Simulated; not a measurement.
# Ti2Co: a trial structure relaxed, part 2 of 3

Where does Ti2Co go from the start given, Cu2Sb type (P4/nmm, No. 129)?

DFT PBE, scalar-relativistic, plane waves, PAW.

## 3. Rough relaxation on the coarse mesh

The input, input.yaml:

```yaml
crystal:
  lattice:
    - [3.6364014043, 0.0, 0.0]
    - [0.0, 3.6364014043, 0.0]
    - [0.0, 0.0, 5.5484270925]
  atoms:
    - { symbol: Ti, position: [0.0, 0.0, 0.0] }
    - { symbol: Ti, position: [0.5, 0.5, 0.0] }
    - { symbol: Ti, position: [0.0, 0.5, 0.27] }
    - { symbol: Ti, position: [0.5, 0.0, 0.73] }
    - { symbol: Co, position: [0.0, 0.5, 0.7] }
    - { symbol: Co, position: [0.5, 0.0, 0.3] }
basis:
  ecutwfc: 420
kpoints:
  mp_grid: { grid: [6, 6, 4] }
hamiltonian:
  xc: pbe
scf:
  occupations: { method: gaussian, width: 0.1 }
  lower_state_search: "off"
output:
  forces: true
  stress: true
  eigenvalues: true
relax:
  adjacent_minimum: "off"
  f_tol: 0.04
  max_steps: 70
  cell: { stress_tol: 0.4 }
```

Started as:

```bash
$ dft run input.yaml --threads 1 --pin off --max-ram 2560MiB --backend cpu --events-out ev --progress --plain --runs-dir out
```

The program printed:

```text
Warning: RAYON_NUM_THREADS=1 ignored (pool sized by the plan → 1); use --threads N
Engine: dft, aarch64-unknown-linux-gnu
Pseudopotentials: kind: paw
Pseudopotential: Ti, paw, valence charge 12, recommended cutoff 420 eV (normal), Ti.paw
Pseudopotential: Co, paw, valence charge 17, recommended cutoff 420 eV (normal), Co.paw
Functional definition: PBE
  parameter kappa = 0.804
  parameter beta = 0.06672455060314922
  exchange = pbe_x(kappa = kappa, mu = beta*pi^2/3)
  correlation = pbe_c(beta = beta)
Crystal: 6 atoms, lattice volume = 73.369 Å³
Basis set: ecut = 420 eV, 1435 PW (Γ), exchange–correlation on 50×50×80 points (8 copies of the dense FFT grid, shifted against one another)
Bands: 50, of which v1, the nominal top of the filled ones, is band 41 counted from 1 (40 counted from 0)
Symmetry: 16 space group operations
Space group: P4/nmm (ITA 129), of the structure as read, at distance tolerance 4.2e-5 Å
k-points: 30 of 144
Non-local potential: Ti, projectors of the file, l = 0: 3, l = 1: 2, l = 2: 3, l = 3: 1
Non-local potential: Co, projectors of the file, l = 0: 3, l = 1: 2, l = 2: 3, l = 3: 1
PAW form: soft (Blöchl's): semilocal exchange-correlation on the pseudo side does not see the compensation charge
PAW one-centre angular grid: Ti, 590 points (default); XC on 64 Gauss nodes
PAW one-centre angular grid: Co, 590 points (default); XC on 64 Gauss nodes
Initial density: superposition of atomic densities (neutral atoms: chi_scale 0, normalization atom), corrected by the library's trained network
Initial wavefunctions: pseudopotential atomic-orbital guess
Functional: x = pbe(κ = 0.804, μ = 0.2195149727645171), c = pbe(β = 0.06672455060314922)
SCF iter   1: F=—  HF=-20245.167051 eV  |F-HF|=—  |Δ(HF+E_count)|=         —  Δρ=1.63e-2  dr2=1.88e-1  ethr=1.77e-3  ⟨swp⟩=5.3  Hψ=5132  notcnv=0
preconditioner: auto → Kerker (q_TF=auto, 2.779 Å⁻¹)  [metal: Δε(μ)=0.020 eV  Ē_g=3.509 eV  σ=0.100 eV  W_gap=0.11  n_scr=28 (ndim 8)  ℏωp=25.3 eV  f_vac=0.000  D(μ)=9.38/eV (n_scr^D=124)]
SCF iter   2: F=—  HF=-20245.157334 eV  |F-HF|=—  |Δ(HF+E_count)|=   9.72e-3  Δρ=7.00e-3  dr2=4.12e-2  ethr=2.30e-4  ⟨swp⟩=1.0  Hψ=1742  notcnv=0
SCF iter   3: F=—  HF=-20245.153958 eV  |F-HF|=—  |Δ(HF+E_count)|=   3.38e-3  Δρ=1.87e-3  dr2=2.59e-3  ethr=5.03e-5  ⟨swp⟩=2.0  Hψ=1734  notcnv=0
SCF iter   4: F=—  HF=-20245.153730 eV  |F-HF|=—  |Δ(HF+E_count)|=   2.28e-4  Δρ=6.73e-4  dr2=3.47e-4  ethr=3.16e-6  ⟨swp⟩=2.0  Hψ=1886  notcnv=0
SCF iter   5: F=—  HF=-20245.153717 eV  |F-HF|=—  |Δ(HF+E_count)|=   1.27e-5  Δρ=1.98e-4  dr2=2.95e-5  ethr=4.24e-7  ⟨swp⟩=1.4  Hψ=1482  notcnv=0
SCF iter   6: F=—  HF=-20245.153670 eV  |F-HF|=—  |Δ(HF+E_count)|=   4.64e-5  Δρ=5.21e-5  dr2=2.27e-6  ethr=3.60e-8  ⟨swp⟩=2.0  Hψ=1922  notcnv=0
SCF iter   7: F=—  HF=-20245.153670 eV  |F-HF|=—  |Δ(HF+E_count)|=   2.40e-7  Δρ=2.30e-5  dr2=3.66e-7  ethr=2.77e-9  ⟨swp⟩=2.0  Hψ=1938  notcnv=0
SCF iter   8: F=-20245.153670 eV  HF=-20245.153670 eV  |F-HF|=2.18e-8  |Δ(HF+E_count)|=   3.07e-9  Δρ=6.65e-6  dr2=3.51e-8  ethr=1.22e-10  ⟨swp⟩=8.3  Hψ=5787  notcnv=0
SCF 1 converged in 8 iterations: F = -20245.153670 eV  dr2 = 3.51e-8
relax step   1: F+E_penalty+E_count = -20245.15367016 eV  Δ(F+E_penalty+E_count) = +0.000e0 eV  max|allowed force component| = 6.524e0 eV/Å  Δτ_max = 0.0000 Å  P = +48.163 GPa  Ω = 73.369 Å³  (8 SCF iters, dr2 threshold 1.00e-7 eV, accepted)
Crystal: 6 atoms, lattice volume = 82.932 Å³
Basis set: ecut = 420 eV, 1611 PW (Γ), exchange–correlation on 50×50×80 points (8 copies of the dense FFT grid, shifted against one another)
Initial density: handed on by an earlier stage of this run
Initial wavefunctions: those handed on with the density
SCF iter   1: F=—  HF=-20250.659408 eV  |F-HF|=—  |Δ(HF+E_count)|=         —  Δρ=1.18e-1  dr2=2.40e1  ethr=3.10e-3  ⟨swp⟩=8.2  Hψ=6532  notcnv=0
preconditioner: auto → Kerker (q_TF=auto, 2.723 Å⁻¹)  [metal: Δε(μ)=0.031 eV  Ē_g=3.461 eV  σ=0.100 eV  W_gap=0.17  n_scr=28 (ndim 8)  ℏωp=23.8 eV  f_vac=0.000  D(μ)=6.05/eV (n_scr^D=58)]
SCF iter   2: F=—  HF=-20249.322536 eV  |F-HF|=—  |Δ(HF+E_count)|=    1.34e0  Δρ=3.59e-2  dr2=4.19e0  ethr=3.10e-3  ⟨swp⟩=3.0  Hψ=2208  notcnv=0  defer=60
SCF iter   3: F=—  HF=-20248.976352 eV  |F-HF|=—  |Δ(HF+E_count)|=   3.46e-1  Δρ=6.89e-3  dr2=8.64e-2  ethr=3.10e-3  ⟨swp⟩=2.6  Hψ=2093  notcnv=0  defer=60
SCF iter   4: F=—  HF=-20248.967025 eV  |F-HF|=—  |Δ(HF+E_count)|=   9.33e-3  Δρ=5.82e-3  dr2=3.03e-2  ethr=1.05e-4  ⟨swp⟩=2.1  Hψ=2305  notcnv=0  defer=59
SCF iter   5: F=—  HF=-20248.962745 eV  |F-HF|=—  |Δ(HF+E_count)|=   4.28e-3  Δρ=2.79e-3  dr2=6.35e-3  ethr=3.69e-5  ⟨swp⟩=2.0  Hψ=1902  notcnv=0  defer=59
SCF iter   6: F=—  HF=-20248.962680 eV  |F-HF|=—  |Δ(HF+E_count)|=   6.48e-5  Δρ=4.82e-4  dr2=3.35e-4  ethr=7.75e-6  ⟨swp⟩=1.1  Hψ=1444  notcnv=0  defer=59
SCF iter   7: F=—  HF=-20248.962624 eV  |F-HF|=—  |Δ(HF+E_count)|=   5.58e-5  Δρ=2.38e-4  dr2=5.07e-5  ethr=4.09e-7  ⟨swp⟩=2.0  Hψ=1911  notcnv=0  defer=59
SCF iter   8: F=—  HF=-20248.962622 eV  |F-HF|=—  |Δ(HF+E_count)|=   2.33e-6  Δρ=1.42e-4  dr2=1.72e-5  ethr=6.18e-8  ⟨swp⟩=1.0  Hψ=1442  notcnv=0  defer=59
SCF iter   9: F=-20248.962621 eV  HF=-20248.962621 eV  |F-HF|=4.69e-8  |Δ(HF+E_count)|=   1.02e-6  Δρ=1.69e-5  dr2=1.52e-7  ethr=7.32e-10  ⟨swp⟩=10.1  Hψ=6759  notcnv=0
SCF 2 converged in 9 iterations: F = -20248.962621 eV  dr2 = 1.52e-7
relax step   2: F+E_penalty+E_count = -20248.96262110 eV  Δ(F+E_penalty+E_count) = -3.809e0 eV  max|allowed force component| = 5.140e0 eV/Å  Δτ_max = 0.1584 Å  P = +18.231 GPa  Ω = 82.932 Å³  energy of the carried Pulay correction = -4.603e-3 eV  (9 SCF iters, dr2 threshold 6.00e-7 eV, accepted)
Crystal: 6 atoms, lattice volume = 87.688 Å³
Basis set: ecut = 420 eV, 1739 PW (Γ), exchange–correlation on 50×50×80 points (8 copies of the dense FFT grid, shifted against one another)
SCF iter   1: F=—  HF=-20251.802466 eV  |F-HF|=—  |Δ(HF+E_count)|=         —  Δρ=7.32e-2  dr2=1.17e1  ethr=3.10e-3  ⟨swp⟩=8.6  Hψ=6076  notcnv=0
preconditioner: auto → Kerker (q_TF=auto, 2.698 Å⁻¹)  [metal: Δε(μ)=0.003 eV  Ē_g=3.333 eV  σ=0.100 eV  W_gap=0.02  n_scr=36 (ndim 8)  ℏωp=23.1 eV  f_vac=0.000  D(μ)=6.59/eV (n_scr^D=74)]
SCF iter   2: F=—  HF=-20251.160505 eV  |F-HF|=—  |Δ(HF+E_count)|=   6.42e-1  Δρ=2.56e-2  dr2=2.24e0  ethr=3.10e-3  ⟨swp⟩=2.7  Hψ=1960  notcnv=1  defer=63
SCF iter   3: F=—  HF=-20250.985207 eV  |F-HF|=—  |Δ(HF+E_count)|=   1.75e-1  Δρ=5.99e-3  dr2=3.52e-2  ethr=2.73e-3  ⟨swp⟩=2.1  Hψ=1808  notcnv=0  defer=65
SCF iter   4: F=—  HF=-20250.981909 eV  |F-HF|=—  |Δ(HF+E_count)|=   3.30e-3  Δρ=4.37e-3  dr2=1.47e-2  ethr=4.30e-5  ⟨swp⟩=2.0  Hψ=2268  notcnv=0  defer=68
SCF iter   5: F=—  HF=-20250.980134 eV  |F-HF|=—  |Δ(HF+E_count)|=   1.78e-3  Δρ=1.51e-3  dr2=2.89e-3  ethr=1.79e-5  ⟨swp⟩=2.0  Hψ=1864  notcnv=0  defer=68
SCF iter   6: F=—  HF=-20250.980016 eV  |F-HF|=—  |Δ(HF+E_count)|=   1.18e-4  Δρ=3.29e-4  dr2=1.26e-4  ethr=3.53e-6  ⟨swp⟩=1.1  Hψ=1447  notcnv=0  defer=68
SCF iter   7: F=—  HF=-20250.980102 eV  |F-HF|=—  |Δ(HF+E_count)|=   8.61e-5  Δρ=8.49e-5  dr2=7.90e-6  ethr=1.54e-7  ⟨swp⟩=2.0  Hψ=1839  notcnv=0  defer=68
SCF iter   8: F=—  HF=-20250.980101 eV  |F-HF|=—  |Δ(HF+E_count)|=   8.43e-7  Δρ=6.89e-5  dr2=4.55e-6  ethr=9.63e-9  ⟨swp⟩=2.1  Hψ=2538  notcnv=0  defer=68
SCF iter   9: F=-20250.980101 eV  HF=-20250.980101 eV  |F-HF|=1.23e-7  |Δ(HF+E_count)|=   2.95e-7  Δρ=1.76e-5  dr2=1.53e-7  ethr=7.32e-10  ⟨swp⟩=9.2  Hψ=6597  notcnv=0
SCF 3 converged in 9 iterations: F = -20250.980101 eV  dr2 = 1.53e-7
relax step   3: F+E_penalty+E_count = -20250.98010058 eV  Δ(F+E_penalty+E_count) = -2.017e0 eV  max|allowed force component| = 2.749e0 eV/Å  Δτ_max = 0.1974 Å  P = +5.085 GPa  Ω = 87.688 Å³  energy of the carried Pulay correction = -6.690e-3 eV  (9 SCF iters, dr2 threshold 6.00e-7 eV, accepted)
[... from here on, the SCF cycles and remarks between the steps are left out ...]
relax step   4: F+E_penalty+E_count = -20251.78972100 eV  Δ(F+E_penalty+E_count) = -8.096e-1 eV  max|allowed force component| = 6.714e-1 eV/Å  Δτ_max = 0.1998 Å  P = +0.564 GPa  Ω = 90.075 Å³  energy of the carried Pulay correction = -7.693e-3 eV  (9 SCF iters, dr2 threshold 6.00e-7 eV, accepted)
relax step   5: F+E_penalty+E_count = -20251.87849532 eV  Δ(F+E_penalty+E_count) = -8.877e-2 eV  max|allowed force component| = 4.822e-1 eV/Å  Δτ_max = 0.0652 Å  P = +0.418 GPa  Ω = 90.810 Å³  energy of the carried Pulay correction = -7.995e-3 eV  (7 SCF iters, dr2 threshold 6.00e-7 eV, accepted)
relax step   6: F+E_penalty+E_count = -20251.88926644 eV  Δ(F+E_penalty+E_count) = -1.077e-2 eV  max|allowed force component| = 4.877e-1 eV/Å  Δτ_max = 0.1234 Å  P = -1.845 GPa  Ω = 92.842 Å³  energy of the carried Pulay correction = -8.819e-3 eV  (7 SCF iters, dr2 threshold 6.00e-7 eV, accepted)
relax step   7: F+E_penalty+E_count = -20251.92607252 eV  Δ(F+E_penalty+E_count) = -3.681e-2 eV  max|allowed force component| = 5.691e-2 eV/Å  Δτ_max = 0.0608 Å  P = +1.233 GPa  Ω = 90.818 Å³  energy of the carried Pulay correction = -7.999e-3 eV  (7 SCF iters, dr2 threshold 6.00e-7 eV, accepted)
relax step   8: F+E_penalty+E_count = -20251.92893842 eV  Δ(F+E_penalty+E_count) = -2.866e-3 eV  max|allowed force component| = 1.193e-2 eV/Å  Δτ_max = 0.0062 Å  P = -0.116 GPa  Ω = 91.576 Å³  energy of the carried Pulay correction = -8.308e-3 eV  (6 SCF iters, dr2 threshold 6.00e-7 eV, accepted)
relax step   9: F+E_penalty+E_count = -20251.99361891 eV  Δ(F+E_penalty+E_count) = -6.468e-2 eV  max|allowed force component| = 1.142e-2 eV/Å  Δτ_max = 0.0000 Å  P = +1.528 GPa  Ω = 91.576 Å³  stress off target by 1.72e0 GPa  SCF on the basis re-selected at this cell (its energy is not comparable with the rows above)  (8 SCF iters)
relax step  10: F+E_penalty+E_count = -20251.99919443 eV  Δ(F+E_penalty+E_count) = -5.576e-3 eV  max|allowed force component| = 2.156e-2 eV/Å  Δτ_max = 0.0075 Å  P = +0.259 GPa  Ω = 92.495 Å³  energy of the carried Pulay correction = -3.345e-4 eV  (6 SCF iters, dr2 threshold 6.00e-7 eV, accepted)
iter 1 solved again at ethr=5.44e-7 eV; its pass at ethr=3.10e-3 eV (dr2=4.46e-4 eV) is discarded
SCF iter   1: F=—  HF=-20251.999262 eV  |F-HF|=—  |Δ(HF+E_count)|=         —  Δρ=2.59e-4  dr2=1.41e-6  ethr=5.44e-7  ⟨swp⟩=3.0  Hψ=8442  notcnv=0
preconditioner: auto → Kerker (q_TF=auto, 2.674 Å⁻¹)  [metal: Δε(μ)=0.024 eV  Ē_g=3.212 eV  σ=0.100 eV  W_gap=0.13  n_scr=36 (ndim 8)  ℏωp=22.5 eV  f_vac=0.000  D(μ)=4.60/eV (n_scr^D=36)]
SCF iter   2: F=—  HF=-20251.999446 eV  |F-HF|=—  |Δ(HF+E_count)|=   1.85e-4  Δρ=1.33e-4  dr2=5.12e-7  ethr=1.72e-9  ⟨swp⟩=2.0  Hψ=2295  notcnv=0
SCF iter   3: F=—  HF=-20251.999496 eV  |F-HF|=—  |Δ(HF+E_count)|=   4.96e-5  Δρ=9.78e-6  dr2=5.50e-8  ethr=6.24e-10  ⟨swp⟩=1.0  Hψ=1500  notcnv=0
SCF iter   4: F=—  HF=-20251.999496 eV  |F-HF|=—  |Δ(HF+E_count)|=   1.11e-8  Δρ=2.16e-6  dr2=4.35e-9  ethr=6.70e-11  ⟨swp⟩=2.0  Hψ=1715  notcnv=0
iter 5 did not close the SCF: its close was put off for the readings that it lacked (scf_convergence_deferred on its scf_iter line)
SCF iter   5: F=-20251.999496 eV  HF=-20251.999496 eV  |F-HF|=5.28e-10  |Δ(HF+E_count)|=   1.35e-9  Δρ=1.58e-6  dr2=1.90e-9  ethr=5.30e-12  ⟨swp⟩=2.0  Hψ=2724  notcnv=0
SCF iter   6: F=-20251.999496 eV  HF=-20251.999496 eV  |F-HF|=4.73e-11  |Δ(HF+E_count)|=  9.53e-10  Δρ=5.11e-7  dr2=1.76e-10  ethr=2.31e-12  ⟨swp⟩=2.1  Hψ=4633  notcnv=0
SCF 11 converged in 6 iterations: F = -20251.999496 eV  dr2 = 1.76e-10
relax step  11: F+E_penalty+E_count = -20251.99949599 eV  Δ(F+E_penalty+E_count) = -3.016e-4 eV  max|allowed force component| = 2.164e-2 eV/Å  Δτ_max = 0.0000 Å  P = +0.253 GPa  Ω = 92.495 Å³  stress off target by 3.24e-1 GPa  SCF on the basis re-selected at this cell (its energy is not comparable with the rows above)  (6 SCF iters)
basis re-selected at this cell: Δ(F+E_penalty+E_count) = -3.016e-4 eV, ΔP = -0.006 GPa vs the last step (what re-selecting the basis moved, of the pressure what is left beyond the Pulay correction that the steps carried, after the strain that the cell walked since its last selection, with what the two solves' SCF thresholds leave and, on support functions, any second-order correction that the steps lacked; it is no measure of the basis error at this ecutwfc). This SCF's stress stands 3.24e-1 GPa from its target on what of the cell is left free (relax.cell.stress_tol is 4.00e-1 GPa) and its largest allowed force component is 2.16e-2 eV/Å (relax.f_tol is 4.00e-2 eV/Å): within both
SCF converged after 6 iterations
Free energy (F): -20251.999496 eV
Harris-Foulkes:  -20251.999496 eV  (|F-HF|=4.73e-11)
Internal energy: -20251.976498 eV  (E = F + TS)
E sigma→0 (E₀):  -20251.987997 eV
Entropy (-TS):   -0.022998 eV (-3.833 meV/atom)
Fermi energy:    14.148441 eV
--- Per-component energies (eV) ---
  E_band       = -1228.662229
  E_kinetic    = 2009.723965
  E_local      = -10426.616080  (includes V_loc(G=0)·N_el)
  E_nonlocal   = 935.703631
  E_hartree    = 4410.952837
  E_xc         = -710.842441
  E_vxc        = -902.088353  (∫ρ·V_xc dr)
  E_paw        = -7222.905373  (= ΣΔE_a)
  E_vpaw       = -1667.293101  (= ΣTr[D̂ρ^β])
  E_aug_tail   = 0.000657  (compensation charges beyond the density's cutoff)
  E_ewald      = -9247.993695
  E_smearing   = -0.022998  (= −TS)
  E_closure    = -0.000000  (closes the sum)
  Σ components = -20251.999496   (vs F -20251.999496, Δ=0.00e0)
--- Forces (eV/Å), atoms counted from 1 ---
  atom   1  Ti     0.00000000     0.00000000     0.00000000
  atom   2  Ti     0.00000000     0.00000000    -0.00000000
  atom   3  Ti     0.00000000     0.00000000    -0.02163802
  atom   4  Ti     0.00000000     0.00000000     0.02163802
  atom   5  Co     0.00000000     0.00000000     0.00394627
  atom   6  Co     0.00000000     0.00000000    -0.00394627
  max |Σ_I F_I| component: 0.00e0 eV/Å
--- Stress (GPa, compression-positive) ---
        0.324455      -0.000000       0.000000
       -0.000000       0.324455       0.000000
        0.000000       0.000000       0.109316
  P = ⅓ Tr σ = 0.2527 GPa (2.527 kbar)
--- Band table (eV; the first three rows and the last of 30) ---
  k-point 0: bands = ["-80.6298", "-80.6297", "-43.9941", "-43.9800", "-43.9089", "-43.9089", "-43.9084", "-43.9084", "-42.6968", "-42.6639", "-42.4128", "-42.3084", "-19.0499", "-19.0499", "-18.9789", "-18.9301", "-18.9185", "-18.9185", "-18.8623", "-18.8623", "-18.6149", "-18.5889", "-18.4556", "-18.4556", "7.5782", "10.5621", "10.7264", "11.2383", "11.3595", "11.4550", "12.1010", "12.1010", "12.1834", "12.1834", "12.4388", "12.6986", "12.9105", "13.2774", "13.2774", "13.8400", "14.3229", "14.6666", "15.0078", "15.0078", "15.5333", "15.7388", "15.8390", "16.2415", "16.6463", "16.7992"]
  k-point 1: bands = ["-80.6298", "-80.6297", "-43.9929", "-43.9820", "-43.9088", "-43.9088", "-43.9084", "-43.9084", "-42.6926", "-42.6642", "-42.4159", "-42.3084", "-19.0394", "-19.0394", "-18.9883", "-18.9473", "-18.9473", "-18.9101", "-18.8438", "-18.8438", "-18.6266", "-18.5889", "-18.4558", "-18.4558", "7.8922", "10.0525", "10.7879", "11.4028", "11.4373", "11.5448", "11.8515", "11.8515", "12.2706", "12.3976", "12.3976", "12.5092", "12.9120", "13.3735", "13.5411", "13.5411", "14.4473", "14.6179", "15.1805", "15.1805", "15.5121", "15.6630", "15.6942", "15.7110", "15.7110", "16.4198"]
  k-point 2: bands = ["-80.6298", "-80.6297", "-43.9909", "-43.9847", "-43.9087", "-43.9087", "-43.9085", "-43.9085", "-42.6882", "-42.6647", "-42.4191", "-42.3084", "-19.0223", "-19.0223", "-18.9945", "-18.9763", "-18.9763", "-18.8922", "-18.8317", "-18.8317", "-18.6395", "-18.5890", "-18.4560", "-18.4560", "8.5707", "9.0706", "11.1011", "11.5968", "11.6734", "11.7339", "11.7418", "11.7418", "11.9323", "12.2950", "12.4519", "12.4519", "12.7148", "12.9087", "14.1363", "14.1363", "14.5606", "14.5678", "14.6417", "14.6417", "15.4877", "15.5837", "15.5837", "15.5888", "15.6959", "16.5115"]
  k-point 29: bands = ["-80.6297", "-80.6297", "-43.9827", "-43.9827", "-43.9183", "-43.9183", "-43.9092", "-43.9092", "-42.6749", "-42.6749", "-42.3584", "-42.3584", "-19.0744", "-19.0744", "-19.0615", "-19.0615", "-18.9111", "-18.9111", "-18.8104", "-18.8104", "-18.6124", "-18.6124", "-18.4145", "-18.4145", "10.8330", "10.8330", "11.3341", "11.3341", "11.7096", "11.7096", "12.0715", "12.0715", "12.5267", "12.5267", "12.5527", "12.5527", "12.7134", "12.7134", "14.1143", "14.1143", "14.1702", "14.1702", "14.8401", "14.8401", "14.9075", "14.9075", "15.0121", "15.0121", "15.8647", "15.8647"]
--- Relaxed structure (9 steps of the walk, 9 accepted, 2 SCFs on fresh bases) ---
  F+E_penalty+E_count = -20251.99949599 eV   max|allowed force component| = 2.164e-2 eV/Å   (the final SCF, on the basis selected at the relaxed cell)
  cell:  # Å, volume = 92.4951 Å³
    - [3.9741710256816125, -1.589271402147446e-33, 0.0]
    - [-1.7565631286892822e-33, 3.9741710256816125, 0.0]
    - [0.0, 0.0, 5.8563316567627615]
  atoms:
    - { symbol: Ti, position: [4.875586463319827e-35, 9.275337755537718e-36, 1.3027141499267507e-19] }
    - { symbol: Ti, position: [0.5, 0.5, 1.3027141499267517e-19] }
    - { symbol: Ti, position: [-8.344355899033978e-36, 0.5, 0.3766747959913053] }
    - { symbol: Ti, position: [0.5, 1.7240404750065873e-37, 0.6233252040086946] }
    - { symbol: Co, position: [-2.7791532457113073e-35, 0.5, 0.7534729506728473] }
    - { symbol: Co, position: [0.5, 9.275337755537706e-36, 0.24652704932715258] }
```

It took 1.9 min on 1 thread of Arm Neoverse V1, shared host; peak memory 0.42 GiB.

The steps of the relaxation:

```csv
step,energy from step 1 (eV/cell),largest force component (eV/Å),pressure (GPa),volume (Å³)
1,0.0000,6.5243,48.16,73.37
2,-3.8090,5.1401,18.23,82.93
3,-5.8264,2.7487,5.09,87.69
4,-6.6361,0.6714,0.56,90.08
5,-6.7248,0.4822,0.42,90.81
6,-6.7356,0.4877,-1.84,92.84
7,-6.7724,0.0569,1.23,90.82
8,-6.7753,0.0119,-0.12,91.58
9,-6.8399,0.0114,1.53,91.58
10,-6.8455,0.0216,0.26,92.50
11,-6.8458,0.0216,0.25,92.50
```

Step 1 is the start. Steps 9, 11 each repeat the geometry before them on a plane-wave basis chosen anew, so the energy can jump there without any move.

|  | before | after | change |
| --- | --- | --- | --- |
| a (Å) | 3.636 | 3.974 | +9.3 % |
| b (Å) | 3.636 | 3.974 | +9.3 % |
| c (Å) | 5.548 | 5.856 | +5.5 % |
| volume (Å³/atom) | 12.23 | 15.42 | +26.1 % |
| shortest distance (Å) | 2.356 | 2.207 | -6.3 % |
| space group (0.01 Å) | P4/nmm | P4/nmm | same |

The run keeps the 16 symmetry operations of the start, so it could not have lowered the symmetry.

(Continued in part 3 of 3.)
